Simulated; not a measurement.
# PbF2 (fluorite): energy and pressure against volume, part 2 of 2

The task, for PbF2 (fluorite): map energy and pressure against volume.

DFT PBEsol, scalar-relativistic, plane waves, PAW. Earlier steps stand in the parts before.

**5. Volume × 0.97**

Contents of input.yaml:

```yaml
crystal:
  lattice:
    - [0.0, 2.9399979488, 2.9399979488]
    - [2.9399979488, 0.0, 2.9399979488]
    - [2.9399979488, 2.9399979488, 0.0]
  atoms:
    - { symbol: Pb, position: [0.0, 0.0, 0.0] }
    - { symbol: F, position: [0.25, 0.25, 0.25] }
    - { symbol: F, position: [0.75, 0.75, 0.75] }
scf:
  occupations: { method: fixed }
output:
  forces: true
  stress: true
  eigenvalues: true
  write_density: true
  write_potential: true
  elf: true
  volumetric_format: npy
hamiltonian:
  xc: pbesol
basis:
  ecutwfc: 520
kpoints:
  mp_grid: { grid: [8, 8, 8] }
```

Started as:

```bash
dft run input.yaml --threads 1 --pin off --max-ram 4096MiB --backend cpu --events-out ev --progress --plain --runs-dir out
```

What it wrote:

```text
[... 31 lines left out ...]
SCF 1 converged in 6 iterations: F = -13357.246754 eV  dr2 = 2.36e-8
SCF converged after 6 iterations
Free energy (F): -13357.246754 eV
Harris-Foulkes:  -13357.246754 eV  (|F-HF|=2.61e-9)
Internal energy: -13357.246754 eV  (E = F + TS)
E sigma→0 (E₀):  -13357.246754 eV
Fermi energy:    5.254514 eV
--- Per-component energies (eV) ---
  E_band       = -118.552234
  E_kinetic    = 697.311222
  E_local      = -2225.750383  (includes V_loc(G=0)·N_el)
  E_nonlocal   = 500.240326
  E_hartree    = 852.425370
  E_xc         = -377.277030
  E_vxc        = -336.448719  (∫ρ·V_xc dr)
  E_paw        = -10638.148927  (= ΣΔE_a)
  E_vpaw       = -458.758977  (= ΣTr[D̂ρ^β])
  E_aug_tail   = 0.001405  (compensation charges beyond the density's cutoff)
  E_ewald      = -2166.195738
  E_core_change = 0.147002  (= ΣΔE_core)
  E_smearing   = -0.000000  (= −TS)
  E_closure    = -0.000000  (closes the sum)
  Σ components = -13357.246754   (vs F -13357.246754, Δ=0.00e0)
--- Forces (eV/Å), atoms counted from 1 ---
  atom   1  Pb    -0.00000000     0.00000000    -0.00000000
  atom   2  F      0.00000000    -0.00000000     0.00000000
  atom   3  F      0.00000000     0.00000000    -0.00000000
  max |Σ_I F_I| component: 1.85e-17 eV/Å
--- Stress (GPa, compression-positive) ---
        0.750419      -0.000000      -0.000000
       -0.000000       0.750419       0.000000
        0.000000      -0.000000       0.750419
  P = ⅓ Tr σ = 0.7504 GPa (7.504 kbar)
--- Band table (eV; the first three rows and the last of 29) ---
  k-point 0: bands = ["-15.9312", "-15.2478", "-9.1577", "-9.1577", "-9.1577", "-9.0808", "-9.0808", "0.5508", "2.6084", "2.6084", "2.6084", "3.1142", "3.1142", "3.1142", "11.9491", "11.9491", "11.9491", "15.8198"]
  k-point 1: bands = ["-15.8981", "-15.2781", "-9.1504", "-9.1504", "-9.1209", "-9.0809", "-9.0809", "0.2530", "2.4713", "2.5729", "2.5729", "3.0895", "3.0895", "3.5642", "11.4019", "12.0856", "12.0856", "16.7523"]
  k-point 2: bands = ["-15.8109", "-15.3562", "-9.1379", "-9.1379", "-9.0757", "-9.0757", "-9.0344", "-0.2862", "2.2701", "2.4888", "2.4888", "3.0304", "3.0304", "4.3381", "10.6668", "12.4209", "12.4209", "18.0887"]
  k-point 28: bands = ["-15.5638", "-15.5638", "-9.1053", "-9.0701", "-9.0563", "-8.9778", "-8.9778", "-1.3493", "1.2785", "2.3754", "2.3754", "3.4921", "3.6301", "5.2545", "11.2594", "11.2594", "12.6924", "15.2877"]
```

Wall time 3.6 s (1 thread of Arm Neoverse V1, shared host); peak memory 0.33 GiB.

The maps below are laid out on this run's own conventional cell (a, b, c = 5.880, 5.880, 5.880 Å).

Density in a lattice plane of the grid's cell (edges 5.88 and 5.88 Å, at 0.250 of the third edge), which holds F.

Values in e/Å³, 12 rows by 12 columns:
```
 0.08  0.09  0.18  0.29  0.18  0.09  0.08  0.09  0.18  0.29  0.18  0.09
 0.07  0.18  1.15  3.42  1.14  0.18  0.07  0.18  1.15  3.41  1.14  0.18
 0.07  0.29  3.41 12.09  3.42  0.29  0.07  0.29  3.42 12.09  3.41  0.29
 0.07  0.18  1.14  3.41  1.15  0.18  0.07  0.18  1.14  3.42  1.15  0.18
 0.08  0.09  0.18  0.29  0.18  0.09  0.08  0.09  0.18  0.29  0.18  0.09
 0.10  0.08  0.07  0.07  0.07  0.08  0.10  0.08  0.07  0.07  0.07  0.08
 0.08  0.09  0.18  0.29  0.18  0.09  0.08  0.09  0.18  0.29  0.18  0.09
 0.07  0.18  1.15  3.41  1.14  0.18  0.07  0.18  1.15  3.42  1.14  0.18
 0.07  0.29  3.42 12.09  3.41  0.29  0.07  0.29  3.41 12.09  3.42  0.29
 0.07  0.18  1.14  3.42  1.15  0.18  0.07  0.18  1.14  3.41  1.15  0.18
 0.08  0.09  0.18  0.29  0.18  0.09  0.08  0.09  0.18  0.29  0.18  0.09
 0.10  0.08  0.07  0.07  0.07  0.08  0.10  0.08  0.07  0.07  0.07  0.08
```
Columns run along the first of these edges and rows up along the second, over one cell in 12 and 12 even steps from the bottom left corner. Atoms in the plane (fractional): F at (0.25, 0.25), F at (0.75, 0.75), F at (0.25, 0.75), F at (0.75, 0.25).

ELF in the same plane.

Values, 12 rows by 12 columns:
```
0.10 0.07 0.25 0.44 0.26 0.07 0.10 0.07 0.26 0.43 0.26 0.07
0.03 0.26 0.78 0.81 0.78 0.26 0.03 0.25 0.78 0.81 0.78 0.26
0.03 0.43 0.81 0.53 0.81 0.44 0.03 0.44 0.81 0.53 0.81 0.43
0.03 0.26 0.78 0.81 0.78 0.25 0.03 0.26 0.78 0.81 0.78 0.26
0.10 0.07 0.26 0.43 0.26 0.07 0.10 0.07 0.26 0.44 0.25 0.07
0.20 0.10 0.03 0.03 0.03 0.10 0.20 0.10 0.03 0.03 0.03 0.10
0.10 0.07 0.26 0.43 0.26 0.07 0.10 0.07 0.25 0.44 0.26 0.07
0.03 0.25 0.78 0.81 0.78 0.26 0.03 0.26 0.78 0.81 0.78 0.26
0.03 0.44 0.81 0.53 0.81 0.43 0.03 0.43 0.81 0.53 0.81 0.44
0.03 0.26 0.78 0.81 0.78 0.26 0.03 0.26 0.78 0.81 0.78 0.25
0.10 0.07 0.26 0.44 0.25 0.07 0.10 0.07 0.26 0.43 0.26 0.07
0.20 0.10 0.03 0.03 0.03 0.10 0.20 0.10 0.03 0.03 0.03 0.10
```
Columns run along the first of these edges and rows up along the second, over one cell in 12 and 12 even steps from the bottom left corner. Atoms in the plane (fractional): F at (0.25, 0.25), F at (0.75, 0.75), F at (0.25, 0.75), F at (0.75, 0.25).

Both are smooth fields of the valence electrons: close to the nuclei they are not physical.

Outside the cores ELF peaks at 0.81 in the shell around F, 0.6 Å from F.

**6. Volume × 0.94**

Contents of input.yaml:

```yaml
crystal:
  lattice:
    - [0.0, 2.9093707429, 2.9093707429]
    - [2.9093707429, 0.0, 2.9093707429]
    - [2.9093707429, 2.9093707429, 0.0]
  atoms:
    - { symbol: Pb, position: [0.0, 0.0, 0.0] }
    - { symbol: F, position: [0.25, 0.25, 0.25] }
    - { symbol: F, position: [0.75, 0.75, 0.75] }
scf:
  occupations: { method: fixed }
output:
  forces: true
  stress: true
  eigenvalues: true
hamiltonian:
  xc: pbesol
basis:
  ecutwfc: 520
kpoints:
  mp_grid: { grid: [8, 8, 8] }
```

Started as:

```bash
dft run input.yaml --threads 1 --pin off --max-ram 4096MiB --backend cpu --events-out ev --progress --plain --runs-dir out
```

What it wrote:

```text
Warning: RAYON_NUM_THREADS=1 ignored (pool sized by the plan → 1); use --threads N
[... 7 set-up lines as earlier in the session ...]
Crystal: 3 atoms, lattice volume = 49.252 Å³
Basis set: ecut = 520 eV, 1363 PW (Γ), exchange–correlation on 64×64×64 points (8 copies of the dense FFT grid, shifted against one another)
Bands: 18, of which v1, the nominal top of the filled ones, is band 14 counted from 1 (13 counted from 0)
[... 2 set-up lines as earlier in the session ...]
k-points: 29 of 512
[... 10 set-up lines as earlier in the session ...]
SCF iter   1: F=—  HF=-13357.245816 eV  |F-HF|=—  |Δ(HF+E_count)|=         —  Δρ=1.43e-2  dr2=6.99e-2  ethr=1.77e-3  ⟨swp⟩=4.8  Hψ=2229  notcnv=0  defer=48
preconditioner: auto → none  [insulator: Δε(μ)=4.155 eV  Ē_g=17.253 eV  n_scr=14 (ndim 8)  ℏωp=28.0 eV  f_vac=0.117  ε∞_Penn≈3.6]
SCF iter   2: F=—  HF=-13357.233978 eV  |F-HF|=—  |Δ(HF+E_count)|=   1.18e-2  Δρ=9.33e-3  dr2=2.59e-2  ethr=2.50e-4  ⟨swp⟩=2.6  Hψ=1256  notcnv=0  defer=47
SCF iter   3: F=—  HF=-13357.226491 eV  |F-HF|=—  |Δ(HF+E_count)|=   7.49e-3  Δρ=7.57e-4  dr2=1.33e-4  ethr=9.26e-5  ⟨swp⟩=2.6  Hψ=897  notcnv=0  defer=48
SCF iter   4: F=—  HF=-13357.226521 eV  |F-HF|=—  |Δ(HF+E_count)|=   2.95e-5  Δρ=1.99e-4  dr2=6.70e-6  ethr=4.74e-7  ⟨swp⟩=2.0  Hψ=971  notcnv=0  defer=49
SCF iter   5: F=—  HF=-13357.226518 eV  |F-HF|=—  |Δ(HF+E_count)|=   2.68e-6  Δρ=4.18e-5  dr2=9.03e-7  ethr=2.39e-8  ⟨swp⟩=2.0  Hψ=870  notcnv=0  defer=39
SCF iter   6: F=-13357.226518 eV  HF=-13357.226518 eV  |F-HF|=2.64e-9  |Δ(HF+E_count)|=   3.95e-7  Δρ=6.81e-6  dr2=1.83e-8  ethr=3.57e-10  ⟨swp⟩=6.0  Hψ=3046  notcnv=0
SCF 1 converged in 6 iterations: F = -13357.226518 eV  dr2 = 1.83e-8
SCF converged after 6 iterations
Free energy (F): -13357.226518 eV
Harris-Foulkes:  -13357.226518 eV  (|F-HF|=2.64e-9)
Internal energy: -13357.226518 eV  (E = F + TS)
E sigma→0 (E₀):  -13357.226518 eV
Fermi energy:    5.767425 eV
--- Per-component energies (eV) ---
  E_band       = -108.339419
  E_kinetic    = 698.550545
  E_local      = -2191.281013  (includes V_loc(G=0)·N_el)
  E_nonlocal   = 500.355757
  E_hartree    = 839.953389
  E_xc         = -377.732238
  E_vxc        = -337.054159  (∫ρ·V_xc dr)
  E_paw        = -10638.221718  (= ΣΔE_a)
  E_vpaw       = -458.819982  (= ΣTr[D̂ρ^β])
  E_aug_tail   = 0.001231  (compensation charges beyond the density's cutoff)
  E_ewald      = -2188.999474
  E_core_change = 0.147002  (= ΣΔE_core)
  E_smearing   = -0.000000  (= −TS)
  E_closure    = 0.000000  (closes the sum)
  Σ components = -13357.226518   (vs F -13357.226518, Δ=0.00e0)
--- Forces (eV/Å), atoms counted from 1 ---
  atom   1  Pb    -0.00000000     0.00000000    -0.00000000
  atom   2  F     -0.00000000    -0.00000000    -0.00000000
  atom   3  F      0.00000000    -0.00000000    -0.00000000
  max |Σ_I F_I| component: 1.85e-17 eV/Å
--- Stress (GPa, compression-positive) ---
        3.455138      -0.000000      -0.000000
       -0.000000       3.455138       0.000000
       -0.000000       0.000000       3.455138
  P = ⅓ Tr σ = 3.4551 GPa (34.551 kbar)
--- Band table (eV; the first three rows and the last of 29) ---
  k-point 0: bands = ["-15.6983", "-14.9519", "-8.7025", "-8.7025", "-8.7025", "-8.6082", "-8.6082", "1.0416", "2.9040", "2.9040", "2.9040", "3.4137", "3.4137", "3.4137", "12.4766", "12.4766", "12.4766", "16.3914"]
  k-point 1: bands = ["-15.6622", "-14.9852", "-8.6940", "-8.6940", "-8.6603", "-8.6083", "-8.6083", "0.6942", "2.7599", "2.8641", "2.8641", "3.3897", "3.3897", "3.9166", "11.9131", "12.6229", "12.6229", "17.3556"]
  k-point 2: bands = ["-15.5669", "-15.0709", "-8.6791", "-8.6791", "-8.6031", "-8.6031", "-8.5617", "0.0924", "2.5436", "2.7694", "2.7694", "3.3321", "3.3321", "4.7608", "11.1628", "12.9834", "12.9834", "18.7183"]
  k-point 28: bands = ["-15.2968", "-15.2968", "-8.6372", "-8.5965", "-8.5857", "-8.4970", "-8.4970", "-1.0674", "1.5004", "2.6461", "2.6461", "3.8054", "3.9605", "5.7674", "11.8135", "11.8135", "13.2350", "15.7986"]
```

Wall time 2.2 s (1 thread of Arm Neoverse V1, shared host); peak memory 0.32 GiB.

**7. Volume × 0.91**

Changes to input.yaml since step 6:

```diff
@@ -2,5 +2,5 @@
   lattice:
-    - [0.0, 2.9093707429, 2.9093707429]
-    - [2.9093707429, 0.0, 2.9093707429]
-    - [2.9093707429, 2.9093707429, 0.0]
+    - [0.0, 2.8780847618, 2.8780847618]
+    - [2.8780847618, 0.0, 2.8780847618]
+    - [2.8780847618, 2.8780847618, 0.0]
   atoms:
```

Started as:

```bash
dft run input.yaml --threads 1 --pin off --max-ram 4096MiB --backend cpu --events-out ev --progress --plain --runs-dir out
```

What it wrote:

```text
[... 31 lines left out ...]
SCF 1 converged in 6 iterations: F = -13357.177243 eV  dr2 = 3.99e-9
SCF converged after 6 iterations
Free energy (F): -13357.177243 eV
Harris-Foulkes:  -13357.177243 eV  (|F-HF|=4.80e-9)
Internal energy: -13357.177243 eV  (E = F + TS)
E sigma→0 (E₀):  -13357.177243 eV
Fermi energy:    6.320627 eV
--- Per-component energies (eV) ---
  E_band       = -97.479574
  E_kinetic    = 699.916496
  E_local      = -2155.527638  (includes V_loc(G=0)·N_el)
  E_nonlocal   = 500.491542
  E_hartree    = 827.117937
  E_xc         = -378.224620
  E_vxc        = -337.707693  (∫ρ·V_xc dr)
  E_paw        = -10638.304522  (= ΣΔE_a)
  E_vpaw       = -458.889347  (= ΣTr[D̂ρ^β])
  E_aug_tail   = 0.001371  (compensation charges beyond the density's cutoff)
  E_ewald      = -2212.794811
  E_core_change = 0.147002  (= ΣΔE_core)
  E_smearing   = -0.000000  (= −TS)
  E_closure    = 0.000000  (closes the sum)
  Σ components = -13357.177243   (vs F -13357.177243, Δ=0.00e0)
--- Forces (eV/Å), atoms counted from 1 ---
  atom   1  Pb    -0.00000000     0.00000000    -0.00000000
  atom   2  F     -0.00000000    -0.00000000     0.00000000
  atom   3  F     -0.00000000    -0.00000000     0.00000000
  max |Σ_I F_I| component: 3.24e-17 eV/Å
--- Stress (GPa, compression-positive) ---
        6.686436       0.000000       0.000000
        0.000000       6.686436      -0.000000
       -0.000000      -0.000000       6.686436
  P = ⅓ Tr σ = 6.6864 GPa (66.864 kbar)
--- Band table (eV; the first three rows and the last of 29) ---
  k-point 0: bands = ["-15.4514", "-14.6348", "-8.2245", "-8.2245", "-8.2245", "-8.1094", "-8.1094", "1.5656", "3.2238", "3.2238", "3.2238", "3.7347", "3.7347", "3.7347", "13.0347", "13.0347", "13.0347", "16.9979"]
  k-point 1: bands = ["-15.4119", "-14.6715", "-8.2147", "-8.2147", "-8.1762", "-8.1097", "-8.1097", "1.1586", "3.0724", "3.1787", "3.1787", "3.7117", "3.7117", "4.2997", "12.4543", "13.1915", "13.1915", "17.9955"]
  k-point 2: bands = ["-15.3076", "-14.7657", "-8.1969", "-8.1969", "-8.1043", "-8.1043", "-8.0632", "0.4889", "2.8387", "3.0715", "3.0715", "3.6567", "3.6567", "5.2196", "11.6888", "13.5797", "13.5797", "19.3871"]
  k-point 28: bands = ["-15.0119", "-15.0119", "-8.1441", "-8.0968", "-8.0894", "-7.9891", "-7.9891", "-0.7735", "1.7391", "2.9370", "2.9370", "4.1411", "4.3156", "6.3206", "12.4047", "12.4047", "13.8022", "16.3527"]
```

Wall time 2 s (1 thread of Arm Neoverse V1, shared host); peak memory 0.32 GiB.

**8. Energy and pressure against volume**

volume (Å³/atom), energy (meV/atom) and a bar:
```
    15.89       23.2 ##############################
    16.42        6.7 #########
    16.94        0.0 
    17.47        1.4 ##
    17.99        9.5 ############
    18.51       23.3 ##############################
```

**9. Results**

This closing draws on all 2 parts.

```
step  volume (Å³/atom)  pressure (GPa)  energy above the lowest (meV/atom)  gap on the mesh (eV)   time
   2             18.51            -5.0                                23.3                  4.30  3.4 s
   3             17.99            -3.4                                 9.5                  4.31  2.5 s
   4             17.47            -1.5                                 1.4                  4.31  2.4 s
   5             16.94             0.8                                 0.0                  4.30  3.6 s
   6             16.42             3.5                                 6.7                  4.29  2.2 s
   7             15.89             6.7                                23.2                  4.27    2 s
```

| quantity | value |
| --- | --- |
| equilibrium volume of the third-order Birch–Murnaghan fit | 17.10 Å³/atom |
| bulk modulus, its pressure derivative | 76 GPa, 4.8 |

What this shows: The fit holds to 0.01 meV/atom up to 7 GPa. Spin-orbit coupling is left out, which matters for the bands of Pb.

The gaps are Kohn-Sham values of a semilocal functional, not quasiparticle or optical gaps. Such gaps usually fall short of the measured ones; spin-orbit coupling, left out here, narrows gaps with Pb, so the two errors partly cancel.
